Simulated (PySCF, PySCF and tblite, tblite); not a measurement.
# 4-methoxypyridine n-oxide (C₆H₇NO₂): a path driven as rotation about a bond, and NMR exchange

Aim: the barrier and rate of rotation about a bond in 4-methoxypyridine n-oxide (C₆H₇NO₂) (`COc1cc[n+]([O-])cc1`), and what it does to NMR lines.

Computed with tblite 0.8.0 (tight binding) and PySCF 2.14.0 (DFT, with response routines of our own); each step states its level. Atoms count from 0 throughout.

## (1) The molecule as given

16 atoms, charge 0, multiplicity 1; geometry from: force field or distance geometry start.

Bonds of the start (Å): C0–H10 1.10, C0–H11 1.08, C0–H9 1.10, C0–O1 1.44, C2–C3 1.39, C2–C8 1.40, C3–C4 1.40, C3–H12 1.09, C4–H13 1.07, C4–N5 1.39, C7–C8 1.40, C7–H14 1.09, C8–H15 1.07, N5–C7 1.38, N5–O6 1.26, O1–C2 1.35.

## (2) GFN2-xTB relaxation, start minimum

Job settings and geometry (Å):

```
{"job": {"xc": "GFN2-xTB", "basis": "xTB", "kind": "relax"}, "charge": 0, "multiplicity": 1}
C      2.681200    -0.260400     0.436000
O      1.700600    -0.631600    -0.545500
C      0.422100    -0.260900    -0.305400
C     -0.049000     0.473500     0.778300
C     -1.407500     0.778200     0.887300
N     -2.316300     0.389300    -0.094300
O     -3.538600     0.687600     0.007400
C     -1.834800    -0.322800    -1.169700
C     -0.485700    -0.658000    -1.291800
H      2.447400    -0.711200     1.413600
H      2.743800     0.830400     0.513600
H      3.641200    -0.638400     0.107900
H      0.604900     0.801800     1.591100
H     -1.855300     1.333800     1.684600
H     -2.612400    -0.583200    -1.881700
H     -0.149200    -1.219200    -2.142700
```

Run with:

```bash
> OMP_NUM_THREADS=1 python ens_run.py task.json out
```

One launch serves the whole session.

The program printed:

```text
step      E/eV     max force
  0    -745.74818    1.820
  1    -745.83110    0.720
  2    -745.85210    0.347
  3    -745.86264    0.188
  4    -745.86723    0.194
  5    -745.86924    0.124
  6    -745.87074    0.097
  7    -745.87214    0.087
  8    -745.87276    0.052
  9    -745.87301    0.036
 10    -745.87313    0.034
 11    -745.87321    0.018
 12    -745.87325    0.015
 13    -745.87327    0.011
 14    -745.87329    0.011
 15    -745.87330    0.008
 16    -745.87331    0.007
 17    -745.87332    0.008
 18    -745.87333    0.007
 19    -745.87333    0.005
 20    -745.87333    0.004
 21    -745.87334    0.005
 22    -745.87334    0.005
 23    -745.87334    0.005
 24    -745.87334    0.004
 25    -745.87334    0.003
```

Relaxing gained 0.125 eV and moved the atoms by 0.03 Å on average (rms).

## (3) Relaxed scan, rotation

Job settings and geometry (Å):

```
{"job": {"xc": "GFN2-xTB", "basis": "xTB", "coordinate": [["t", [3, 2, 1, 0], 0.5], ["t", [8, 2, 1, 0], 0.5]], "kind": "drive"}, "charge": 0, "multiplicity": 1}
C      2.669764    -0.254850     0.443539
O      1.707725    -0.626259    -0.516285
C      0.419143    -0.261487    -0.313602
C     -0.065171     0.462039     0.774218
C     -1.405146     0.765879     0.854338
N     -2.294673     0.389934    -0.090148
O     -3.513207     0.683388     0.010854
C     -1.832032    -0.315125    -1.152482
C     -0.510383    -0.646797    -1.285934
H      2.449039    -0.691886     1.422291
H      2.743279     0.833024     0.537416
H      3.616074    -0.649412     0.078044
H      0.582318     0.797460     1.567596
H     -1.820259     1.323640     1.679469
H     -2.579919    -0.592723    -1.878710
H     -0.174150    -1.207883    -2.142013
```

The program printed:

```text
point  coordinate     E/eV
  0    -75.200     -745.85757
  1    -60.500     -745.81384
  2    -45.600     -745.75027
  3    -30.400     -745.69779
  4    -15.200     -745.66548
  5     -0.000     -745.65221
  6     15.200     -745.66291
  7     30.300     -745.68972
  8     45.500     -745.75078
  9     60.500     -745.81332
 10     75.300     -745.85680
 11     90.000     -745.87271
```

The highest point is number 5, 4.7 kcal/mol above the first.

## (4) Nudged elastic band, leg 1

Changed since step 3:

```diff
@@ -1,2 +1,2 @@
-{"job": {"xc": "GFN2-xTB", "basis": "xTB", "coordinate": [["t", [3, 2, 1, 0], 0.5], ["t", [8, 2, 1, 0], 0.5]], "kind": "drive"}, "charge": 0, "multiplicity": 1}
+{"job": {"xc": "GFN2-xTB", "basis": "xTB", "kind": "neb"}, "charge": 0, "multiplicity": 1}
 C      2.669764    -0.254850     0.443539
```

The program printed:

```text
image   E - E0 / eV
  0       0.0000
  1       0.0729
  2       0.1725
  3       0.2206
  4       0.1614
  5       0.0741
  6       0.0000
```

The highest point is number 3, 5.1 kcal/mol above the first.

## (5) Saddle search, leg 1

Job settings and geometry (Å):

```
{"job": {"xc": "GFN2-xTB", "basis": "xTB", "kind": "saddle"}, "charge": 0, "multiplicity": 1}
C      2.570719    -0.633503     0.313451
O      1.857141     0.299176    -0.474927
C      0.494653     0.270237    -0.295064
C     -0.136793     1.103688     0.625478
C     -1.504879     1.081627     0.744001
N     -2.280520     0.262389    -0.006100
O     -3.526772     0.255418     0.129026
C     -1.673479    -0.549109    -0.905455
C     -0.310069    -0.567435    -1.064395
H      2.210015    -1.655168     0.152847
H      2.489761    -0.390455     1.378465
H      3.609759    -0.562474    -0.001176
H      0.442747     1.773172     1.241217
H     -2.042213     1.706313     1.440890
H     -2.338552    -1.173166    -1.482264
H      0.138481    -1.220710    -1.795995
```

The program printed:

```text
step      E/eV     max force
  0    -745.65275   0.0201
  1    -745.65362   0.1206
  2    -745.65365   0.0308
  3    -745.65405   0.0326
  4    -745.65413   0.0110
  5    -745.65414   0.0017
lowest wavenumbers (cm-1): -84.1 100.4 160.1 219.5 350.5 381.5
```

Point group Cs; 1 imaginary mode, 84i cm⁻¹, carried by C0, O1, H10, H9. Steps downhill from it reached both ends.

## (6) Shieldings, start: BHandHLYP/pcSseg-1

Job settings and geometry (Å):

```
{"job": {"kind": "nmr", "xc": "BHandHLYP", "basis": "pcSseg-1", "pop": false}, "charge": 0, "multiplicity": 1}
C      2.669764    -0.254850     0.443539
O      1.707725    -0.626259    -0.516285
C      0.419143    -0.261487    -0.313602
C     -0.065171     0.462039     0.774218
C     -1.405146     0.765879     0.854338
N     -2.294673     0.389934    -0.090148
O     -3.513207     0.683388     0.010854
C     -1.832032    -0.315125    -1.152482
C     -0.510383    -0.646797    -1.285934
H      2.449039    -0.691886     1.422291
H      2.743279     0.833024     0.537416
H      3.616074    -0.649412     0.078044
H      0.582318     0.797460     1.567596
H     -1.820259     1.323640     1.679469
H     -2.579919    -0.592723    -1.878710
H     -0.174150    -1.207883    -2.142013
```

The program printed:

```text
coarse grid: 14096 points
cycle   1  E = -437.4117073918  dE =  2.248e+00  |g| = 9.637e-01  |ddm| = 3.826e+00
cycle   2  E = -437.0952005250  dE =  3.165e-01  |g| = 1.598e+00  |ddm| = 2.527e+00
cycle   3  E = -437.5836444161  dE = -4.884e-01  |g| = 2.319e-01  |ddm| = 1.937e+00
cycle   4  E = -437.5926468494  dE = -9.002e-03  |g| = 1.199e-01  |ddm| = 3.154e-01
cycle   5  E = -437.5954802017  dE = -2.833e-03  |g| = 2.385e-02  |ddm| = 1.172e-01
cycle   6  E = -437.5956109887  dE = -1.308e-04  |g| = 8.928e-03  |ddm| = 2.709e-02
cycle   7  E = -437.5956309910  dE = -2.000e-05  |g| = 2.293e-03  |ddm| = 9.361e-03
cycle   8  E = -437.5956324455  dE = -1.455e-06  |g| = 8.217e-04  |ddm| = 2.667e-03
final grid: 138264 points
cycle   9  E = -437.6556469737  dE = -2.310e-05  |g| = 3.596e-03  |ddm| = 2.414e-02
cycle  10  E = -437.6556470887  dE = -1.150e-07  |g| = 3.740e-03  |ddm| = 5.746e-03
cycle  11  E = -437.6556497806  dE = -2.692e-06  |g| = 6.912e-04  |ddm| = 3.191e-03
cycle  12  E = -437.6556498611  dE = -8.056e-08  |g| = 1.667e-04  |ddm| = 7.385e-04
cycle  13  E = -437.6556498660  dE = -4.855e-09  |g| = 1.029e-04  |ddm| = 2.521e-04
cycle  14  E = -437.6556498681  dE = -2.105e-09  |g| = 1.411e-05  |ddm| = 1.045e-04
cycle  15  E = -437.6556498681  dE = -6.878e-11  |g| = 1.049e-05  |ddm| = 2.869e-05
converged SCF energy = -437.6556498681

GIAO shielding tensors (ppm)
atom      isotropic    diamagn.    paramagn.     s11        s22        s33       span
  0 C      131.131     243.716    -112.585    104.259    111.086    178.050     73.791
  1 O      244.011     397.815    -153.804    141.754    283.917    306.363    164.609
  2 C       22.494     254.297    -231.803    -59.061      4.601    121.942    181.003
  3 C       73.251     261.723    -188.471    -20.514     62.659    177.609    198.124
  4 C       38.240     247.629    -209.388    -46.658     34.498    126.881    173.539
  5 N      -72.936     317.349    -390.286   -203.545   -165.368    150.105    353.650
  6 O      -66.440     398.287    -464.727   -213.996   -138.809    153.485    367.481
  7 C       36.987     246.406    -209.419    -46.666     31.973    125.654    172.320
  8 C       62.284     256.951    -194.666    -33.162     58.001    162.014    195.176
  9 H       28.253      29.538      -1.285     25.019     25.861     33.879      8.860
 10 H       28.253      29.534      -1.281     25.021     25.856     33.882      8.862
 11 H       27.615      27.540       0.075     23.190     26.138     33.517     10.327
 12 H       25.366      33.656      -8.290     21.562     24.840     29.697      8.134
 13 H       23.454      29.529      -6.074     19.946     23.619     26.798      6.852
 14 H       23.466      28.916      -5.451     20.011     23.819     26.567      6.556
 15 H       24.832      31.459      -6.627     21.383     24.517     28.596      7.214
```

It took 30 s on 1 thread of AMD EPYC 7B13, shared host; peak memory 0.98 GiB.

In short: HOMO -6.75 eV, LUMO 0.09 eV; dipole 5.55 D.

## (7) Shieldings, saddle of leg 1: BHandHLYP/pcSseg-1

Job settings and geometry (Å):

```
{"job": {"kind": "nmr", "xc": "BHandHLYP", "basis": "pcSseg-1", "pop": false}, "charge": 0, "multiplicity": 1}
C      2.570958    -0.626281     0.320478
O      1.855368     0.283472    -0.492354
C      0.493193     0.256675    -0.309277
C     -0.127063     1.092548     0.616780
C     -1.493867     1.079949     0.746095
N     -2.279863     0.266906    -0.000344
O     -3.525307     0.269160     0.140707
C     -1.683711    -0.547880    -0.904078
C     -0.321584    -0.575389    -1.074009
H      2.271688    -1.660461     0.118493
H      2.419838    -0.412921     1.384222
H      3.620853    -0.494591     0.067800
H      0.463737     1.759288     1.224800
H     -2.021539     1.711260     1.444426
H     -2.357390    -1.168392    -1.474850
H      0.114690    -1.233344    -1.808889
```

The program printed:

```text
coarse grid: 14096 points
cycle   1  E = -437.4027289217  dE =  2.219e+00  |g| = 9.781e-01  |ddm| = 3.822e+00
cycle   2  E = -437.0740674727  dE =  3.287e-01  |g| = 1.630e+00  |ddm| = 2.462e+00
cycle   3  E = -437.5787823696  dE = -5.047e-01  |g| = 2.391e-01  |ddm| = 1.876e+00
cycle   4  E = -437.5886461338  dE = -9.864e-03  |g| = 1.188e-01  |ddm| = 3.190e-01
cycle   5  E = -437.5914778795  dE = -2.832e-03  |g| = 2.371e-02  |ddm| = 1.152e-01
cycle   6  E = -437.5916013723  dE = -1.235e-04  |g| = 9.717e-03  |ddm| = 2.646e-02
cycle   7  E = -437.5916242094  dE = -2.284e-05  |g| = 2.134e-03  |ddm| = 9.596e-03
cycle   8  E = -437.5916255898  dE = -1.380e-06  |g| = 7.461e-04  |ddm| = 2.862e-03
final grid: 138264 points
cycle   9  E = -437.6512083824  dE = -2.020e-05  |g| = 3.598e-03  |ddm| = 1.613e-02
cycle  10  E = -437.6512080522  dE =  3.302e-07  |g| = 3.976e-03  |ddm| = 5.932e-03
cycle  11  E = -437.6512111112  dE = -3.059e-06  |g| = 7.599e-04  |ddm| = 3.609e-03
cycle  12  E = -437.6512112115  dE = -1.004e-07  |g| = 1.755e-04  |ddm| = 8.159e-04
cycle  13  E = -437.6512112166  dE = -5.067e-09  |g| = 9.635e-05  |ddm| = 2.361e-04
cycle  14  E = -437.6512112185  dE = -1.942e-09  |g| = 1.234e-05  |ddm| = 1.001e-04
cycle  15  E = -437.6512112186  dE = -3.729e-11  |g| = 8.938e-06  |ddm| = 2.162e-05
converged SCF energy = -437.6512112186

GIAO shielding tensors (ppm)
atom      isotropic    diamagn.    paramagn.     s11        s22        s33       span
  0 C      121.164     242.787    -121.623     90.480     93.290    179.723     89.243
  1 O      273.290     400.738    -127.447    223.013    256.134    340.724    117.711
  2 C       20.423     254.374    -233.950    -65.805      5.588    121.487    187.292
  3 C       56.888     257.327    -200.439    -45.150     52.237    163.577    208.727
  4 C       37.635     248.055    -210.420    -45.280     32.559    125.627    170.907
  5 N      -82.014     317.471    -399.485   -215.568   -180.710    150.235    365.803
  6 O      -91.842     397.998    -489.841   -278.106   -158.277    160.857    438.962
  7 C       37.632     248.056    -210.425    -45.286     32.553    125.627    170.913
  8 C       56.892     257.332    -200.440    -45.145     52.226    163.594    208.740
  9 H       28.353      29.815      -1.462     24.353     26.852     33.855      9.502
 10 H       28.351      29.811      -1.460     24.350     26.846     33.856      9.506
 11 H       27.662      27.947      -0.285     24.485     24.723     33.777      9.293
 12 H       24.705      32.059      -7.354     21.811     23.626     28.678      6.868
 13 H       23.427      29.220      -5.794     19.995     23.685     26.600      6.605
 14 H       23.427      29.221      -5.794     19.995     23.684     26.601      6.606
 15 H       24.705      32.061      -7.355     21.811     23.625     28.680      6.870
```

It took 30 s on 1 thread of AMD EPYC 7B13, shared host; peak memory 0.87 GiB.

In short: HOMO -7.09 eV, LUMO -0.10 eV; dipole 4.66 D.

[end of part 1 of 2]
